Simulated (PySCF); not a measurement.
# C6H7N3: a tour of settings, part 2 of 2

PySCF 2.14.0. Atoms count from 0.

## (5) Spin-spin couplings: revPBE/ANO-RCC-VDZP in chloroform

Job settings and geometry (Å):

```
{"job": {"kind": "j", "xc": "revPBE", "basis": "ANO-RCC-VDZP", "solvent": "chloroform", "scf": {"conv": 1e-07}}, "charge": 0, "multiplicity": 1}
C     -2.786221     0.002664    -0.012132
C     -1.542176    -0.448252     0.102431
C     -0.379467     0.416394    -0.048578
N     -0.608801     1.707594    -0.315439
N      0.350098     2.545892    -0.464795
N      1.591702     2.199487    -0.368649
C      1.906564     0.939801    -0.106594
C      0.944064    -0.047930     0.073315
C      1.308268    -1.463437     0.367681
H     -2.971365     1.041717    -0.224471
H     -3.637344    -0.646300     0.101963
H     -1.342975    -1.488771     0.314952
H      2.965339     0.723779    -0.040797
H      0.883772    -1.775151     1.321341
H      0.921629    -2.124671    -0.406997
H      2.389316    -1.573871     0.413453
```

With the program's defaults for keys left out, this is: revPBE/ANO-RCC-VDZP indirect spin-spin coupling, non-relativistic, IEF-PCM chloroform.

The log of the run:

```text
final grid: 137832 points
cycle   1  E = -396.9682340610  dE =  1.339e+00  |g| = 5.120e-01  |ddm| = 6.074e+00
cycle   2  E = -396.8999633351  dE =  6.827e-02  |g| = 7.127e-01  |ddm| = 1.258e+00
cycle   3  E = -397.0272988659  dE = -1.273e-01  |g| = 1.917e-01  |ddm| = 9.281e-01
cycle   4  E = -397.0362827933  dE = -8.984e-03  |g| = 6.140e-02  |ddm| = 2.852e-01
cycle   5  E = -397.0371388766  dE = -8.561e-04  |g| = 1.714e-02  |ddm| = 7.485e-02
cycle   6  E = -397.0371969503  dE = -5.807e-05  |g| = 9.202e-03  |ddm| = 2.769e-02
cycle   7  E = -397.0372173639  dE = -2.041e-05  |g| = 3.183e-03  |ddm| = 1.215e-02
cycle   8  E = -397.0372199082  dE = -2.544e-06  |g| = 6.473e-04  |ddm| = 3.573e-03
cycle   9  E = -397.0372199977  dE = -8.943e-08  |g| = 2.495e-04  |ddm| = 8.550e-04
converged SCF energy = -397.0372199977

Indirect spin-spin couplings (Hz)
  i      j    bonds     total        FC       PSO       DSO        SD
  0 C    9 H    1    130.001   129.448    -0.100     0.653         -
  0 C   10 H    1    116.066   115.481     0.011     0.574         -
  0 C   11 H    2      3.338     5.077    -1.235    -0.503         -
  0 C   13 H    5      0.684     0.695     0.123    -0.135         -
  0 C   14 H    5      0.685     0.697     0.124    -0.136         -
  1 C    9 H    2     -4.924    -3.021    -1.485    -0.418         -
  1 C   10 H    2      4.067     5.818    -1.268    -0.484         -
  1 C   11 H    1    140.545   139.353     0.228     0.964         -
  1 C   12 H    4      1.676     1.772     0.221    -0.317         -
  1 C   13 H    4     -0.257    -0.297    -0.172     0.212         -
  1 C   14 H    4     -0.258    -0.297    -0.172     0.211         -
  1 C   15 H    4      0.790     0.871     0.186    -0.267         -
  2 C    9 H    3      8.479     8.610    -0.246     0.115         -
  2 C   10 H    3     12.228    12.319     0.300    -0.391         -
  2 C   11 H    2      7.132     7.667    -0.519    -0.017         -
  2 C   12 H    3      5.543     5.518     0.460    -0.436         -
  2 C   13 H    3      3.152     3.276    -0.215     0.091         -
  2 C   14 H    3      3.147     3.272    -0.214     0.090         -
  2 C   15 H    3      9.551     9.698     0.197    -0.344         -
  3 N    9 H    4      0.475     0.479     0.228    -0.232         -
  3 N   10 H    4     -0.345    -0.287    -0.162     0.103         -
  3 N   11 H    3     -4.092    -4.307     0.045     0.169         -
  3 N   13 H    4      0.359     0.347    -0.084     0.096         -
  3 N   14 H    4      0.360     0.348    -0.084     0.096         -
  4 N   11 H    4      0.154     0.121    -0.126     0.160         -
  4 N   12 H    3     -4.042    -4.216    -0.079     0.253         -
  4 N   13 H    5     -0.909    -0.944    -0.080     0.115         -
  4 N   14 H    5     -0.911    -0.946    -0.080     0.115         -
  5 N    9 H    6      0.361     0.237     0.035     0.089         -
  5 N   10 H    6      0.330     0.234    -0.019     0.115         -
  5 N   12 H    2    -16.266   -17.602     1.242     0.094         -
  5 N   13 H    4      0.389     0.349    -0.081     0.120         -
  5 N   14 H    4      0.390     0.350    -0.081     0.120         -
  6 C    9 H    5      0.189     0.263     0.145    -0.219         -
  6 C   10 H    5      0.500     0.593     0.171    -0.264         -
  6 C   12 H    1    165.923   165.530    -0.665     1.059         -
  6 C   13 H    3      5.371     5.514     0.105    -0.248         -
  6 C   14 H    3      5.363     5.505     0.105    -0.247         -
  6 C   15 H    3      8.864     9.085    -0.441     0.219         -
  7 C    9 H    4     -0.691    -0.752     0.297    -0.237         -
  7 C   11 H    3      3.887     4.071    -0.363     0.179         -
  7 C   12 H    2      9.982    11.120    -0.915    -0.223         -
  7 C   13 H    2     -6.668    -6.606    -0.075     0.013         -
  7 C   14 H    2     -6.679    -6.618    -0.075     0.013         -
  7 C   15 H    2     -3.897    -3.519    -0.357    -0.021         -
  8 C    9 H    5      0.202     0.248     0.189    -0.235         -
  8 C   11 H    4      0.451     0.303    -0.205     0.353         -
  8 C   12 H    3      5.106     5.159    -0.081     0.029         -
  8 C   13 H    1     94.807    93.043     1.054     0.710         -
  8 C   14 H    1     94.769    93.004     1.055     0.710         -
  8 C   15 H    1     94.366    92.638     1.038     0.691         -
  9 H   10 H    2     -4.322    -3.603     2.829    -3.548         -
  9 H   11 H    3     16.702    18.051     1.810    -3.160         -
  9 H   12 H    6     -0.315    -0.027     0.798    -1.086         -
  9 H   13 H    6     -0.522    -0.327     0.619    -0.814         -
  9 H   14 H    6     -0.524    -0.328     0.620    -0.816         -
 10 H   11 H    3     10.592    10.910     0.276    -0.594         -
 10 H   12 H    6     -0.154     0.118     0.759    -1.030         -
 10 H   13 H    6     -0.507    -0.436     0.301    -0.372         -
 10 H   14 H    6     -0.509    -0.437     0.302    -0.374         -
 10 H   15 H    6     -0.178     0.051     0.721    -0.950         -
 11 H   12 H    5     -0.197     0.051     0.792    -1.039         -
 11 H   13 H    5      0.374    -0.182    -1.481     2.036         -
 11 H   14 H    5      0.376    -0.180    -1.481     2.037         -
 11 H   15 H    5     -0.305    -0.119     0.760    -0.946         -
 12 H   13 H    4     -1.502    -1.276     0.780    -1.006         -
 12 H   14 H    4     -1.506    -1.280     0.778    -1.004         -
 12 H   15 H    4      0.237    -0.284    -1.258     1.779         -
 13 H   14 H    2    -23.898   -23.592     2.114    -2.421         -
 13 H   15 H    2    -19.131   -18.765     2.162    -2.528         -
 14 H   15 H    2    -19.157   -18.792     2.161    -2.526         -
```

Wall time 22 s (1 thread of Arm Neoverse V2, shared host); peak memory 0.9 GiB.

The basis is not made for couplings: without tight functions at the nuclei these values are rough.

A choice of the couplings up to four bonds, sorted by the number of bonds, with means over like pairs; isotopes 13C, 1H, 15N:

```csv
pair,bonds,J (Hz),Fermi contact (Hz),dihedral (°)
C6–H12,1,165.9,165.5,–
C1–H11,1,140.5,139.4,–
C0–H9,1,130.0,129.4,–
C0–H10,1,116.1,115.5,–
C8–H13,1,94.6,92.9,–
H13–H14,2,-20.7,-20.4,–
N5–H12,2,-16.3,-17.6,–
C7–H12,2,10.0,11.1,–
C2–H11,2,7.1,7.7,–
C7–H13,2,-5.7,-5.6,–
C1–H9,2,-4.9,-3.0,–
H9–H10,2,-4.3,-3.6,–
C1–H10,2,4.1,5.8,–
C0–H11,2,3.3,5.1,–
H9–H11,3,16.7,18.1,-180
C2–H10,3,12.2,12.3,-180
H10–H11,3,10.6,10.9,0
C2–H9,3,8.5,8.6,0
C6–H13,3,6.5,6.7,–
C2–H12,3,5.5,5.5,-180
C2–H13,3,5.3,5.4,–
C8–H12,3,5.1,5.2,0
N3–H11,3,-4.1,-4.3,180
C1–H12,4,1.7,1.8,–
```

The spin-dipole term was not solved, so all couplings lack that part.

The response was solved for the nuclei of H alone, so couplings that need other nuclei can be missing.

Quadrupole couplings from the field gradients of the same density:

```csv
atom,isotope,eQq/h (MHz),η
N4,14N,-5.649,0.06
N3,14N,-5.288,0.06
N5,14N,-5.263,0.08
```

Joined with the shifts from before (PBE0/pcSseg-1, scaled to CDCl3), the couplings predict the line list below for 600 MHz.

¹H NMR δ 8.58 (s, 1H), 8.01 (dd, J = 16.7, 4.3 Hz, 1H), 6.85 (dd, J = 16.7, 10.6 Hz, 1H), 6.15 (dd, J = 10.6, 4.3 Hz, 1H), 2.32 (s, 3H).

## (6) Ultraviolet spectrum: HCTH407/def2-SVPD

The job, as its differences from that of step 5:

```diff
@@ -1,2 +1,2 @@
-{"job": {"kind": "j", "xc": "revPBE", "basis": "ANO-RCC-VDZP", "solvent": "chloroform", "scf": {"conv": 1e-07}}, "charge": 0, "multiplicity": 1}
+{"job": {"kind": "uv", "xc": "HCTH407", "basis": "def2-SVPD", "nstates": 3, "ntriplets": 0, "tda": true, "scf": {"aux": "def2-universal-jkfit"}}, "charge": 0, "multiplicity": 1}
 C     -2.786221     0.002664    -0.012132
```

Level: TDA HCTH407/def2-SVPD, vertical, gas phase, core orbitals frozen in the response.

The log of the run:

```text
final grid: 137832 points
cycle   1  E = -396.6276874046  dE =  1.241e+00  |g| = 5.016e-01  |ddm| = 9.347e+00
cycle   2  E = -396.5720601886  dE =  5.563e-02  |g| = 6.771e-01  |ddm| = 3.923e+00
cycle   3  E = -396.6867333223  dE = -1.147e-01  |g| = 1.810e-01  |ddm| = 1.814e+00
cycle   4  E = -396.6947388910  dE = -8.006e-03  |g| = 7.189e-02  |ddm| = 8.498e-01
cycle   5  E = -396.6959821786  dE = -1.243e-03  |g| = 2.188e-02  |ddm| = 2.088e-01
cycle   6  E = -396.6960711769  dE = -8.900e-05  |g| = 1.113e-02  |ddm| = 7.316e-02
cycle   7  E = -396.6960963624  dE = -2.519e-05  |g| = 4.111e-03  |ddm| = 3.812e-02
cycle   8  E = -396.6961006161  dE = -4.254e-06  |g| = 1.078e-03  |ddm| = 1.232e-02
cycle   9  E = -396.6961008933  dE = -2.772e-07  |g| = 3.462e-04  |ddm| = 3.851e-03
cycle  10  E = -396.6961009213  dE = -2.803e-08  |g| = 1.081e-04  |ddm| = 1.554e-03
cycle  11  E = -396.6961009240  dE = -2.620e-09  |g| = 4.513e-05  |ddm| = 3.807e-04
cycle  12  E = -396.6961009243  dE = -3.727e-10  |g| = 2.494e-05  |ddm| = 1.799e-04
converged SCF energy = -396.6961009243

Static polarisability (au): isotropic 94.403, principal 53.672 100.200 129.337

Singlet excitations
state   eV       nm        f      main configurations
  1   2.2755    544.9   0.00002   H->L 0.99
  2   3.0751    403.2   0.00005   H-1->L 0.53, H->L+1 0.46
  3   3.2160    385.5   0.00622   H->L+1 0.50, H-1->L 0.46
```

Wall time 34 s (1 thread of Arm Neoverse V2, shared host); peak memory 0.73 GiB.

This run: HOMO -5.36 eV, LUMO -3.20 eV; lowest singlet 2.28 eV.

## (7) Side by side: NMR shifts

Shifts (ppm) of some atoms, chosen among heavy atoms and hydrogens apart, with basis size and wall time:

```csv
run,C2,C6,H12,H10,N4,N5,N3,functions,time
PBE0/pcSseg-1,156.2,155.7,8.99,6.41,521.5,433.6,419.3,188,23 s
KT2/pcSseg-1,143.7,143.4,8.52,6.02,464.9,394.4,375.6,188,33 s
```

## (8) Run by run: electronic excitations

Excitations and ground-state properties, with basis size and wall time:

```csv
run,lowest singlet (eV),brightest (eV),f,gap (eV),α (Å³),μ (D),functions,time
PBE0/def2-SVPD,3.14,5.34,0.210,4.60,13.67,5.57,236,32 s
HCTH407/def2-SVPD,2.28,3.22,0.006,2.16,13.99,5.45,236,34 s
```

## (9) Summary of results

This closing draws on all 2 parts.

```
                                                              quantity                                        value
                                ¹³C shifts against TMS (PBE0/pcSseg-1)  156.2, 155.7, 136.9, 134.9, 129.0, 17.0 ppm
¹H shifts against TMS (PBE0/pcSseg-1, means over atoms taken as alike)             8.99, 8.38, 7.15, 6.41, 2.35 ppm
                                ¹⁵N shifts against NH3 (PBE0/pcSseg-1)                      521.5, 433.6, 419.3 ppm
                                       lowest singlet (PBE0/def2-SVPD)                  3.14 eV (394 nm), f = 0.000
                              brightest single state of those computed                  state 6, 5.34 eV, f = 0.210
                                                        lowest triplet                                      2.62 eV
                   largest coupling of the table (revPBE/ANO-RCC-VDZP)                     ¹J(C,H) C6–H12, 165.9 Hz
                                              range of the shift of N4                           464.9 to 521.5 ppm
                                           range of the lowest singlet                              2.28 to 3.14 eV
```

Single values in the summary come from the first run of each kind that ended normally (PBE0/pcSseg-1; PBE0/def2-SVPD; revPBE/ANO-RCC-VDZP), which need not be the best level. At PBE0/pcSseg-1: Shielding is most anisotropic at N4 (span 930 ppm, paramagnetic term -565 ppm). NICS(1)zz of -25 ppm above the planar ring from C2 marks a diatropic (aromatic) ring current. The first singlet state (HOMO→LUMO 0.98) lies at 3.14 eV and is dark; of the 6 states computed, the strongest absorption comes from state 6 at 5.34 eV (the last computed, so partners may be missing). The lowest triplet lies 0.53 eV below the lowest singlet (triplets in Tamm-Dancoff, singlets in full TDDFT). Of the pairs tabulated at revPBE/ANO-RCC-VDZP, C6–H12 couples most strongly (165.9 Hz; Fermi contact 165.5 Hz). Couplings across rotatable bonds belong to this one conformer; where others are populated, the observed values are averages. Across the 2 runs the shift of N4 moves most, between 464.9 (KT2/pcSseg-1) and 521.5 ppm (PBE0/pcSseg-1). The lowest singlet runs from 2.28 eV (HCTH407/def2-SVPD) to 3.14 eV (PBE0/def2-SVPD), while the orbital gap spans 2.16 to 4.60 eV. The lowest state need not be the same one in every run. The runs solved for a few states only, so the brightest column depends on that window. Couplings from bases without tight functions are rough.
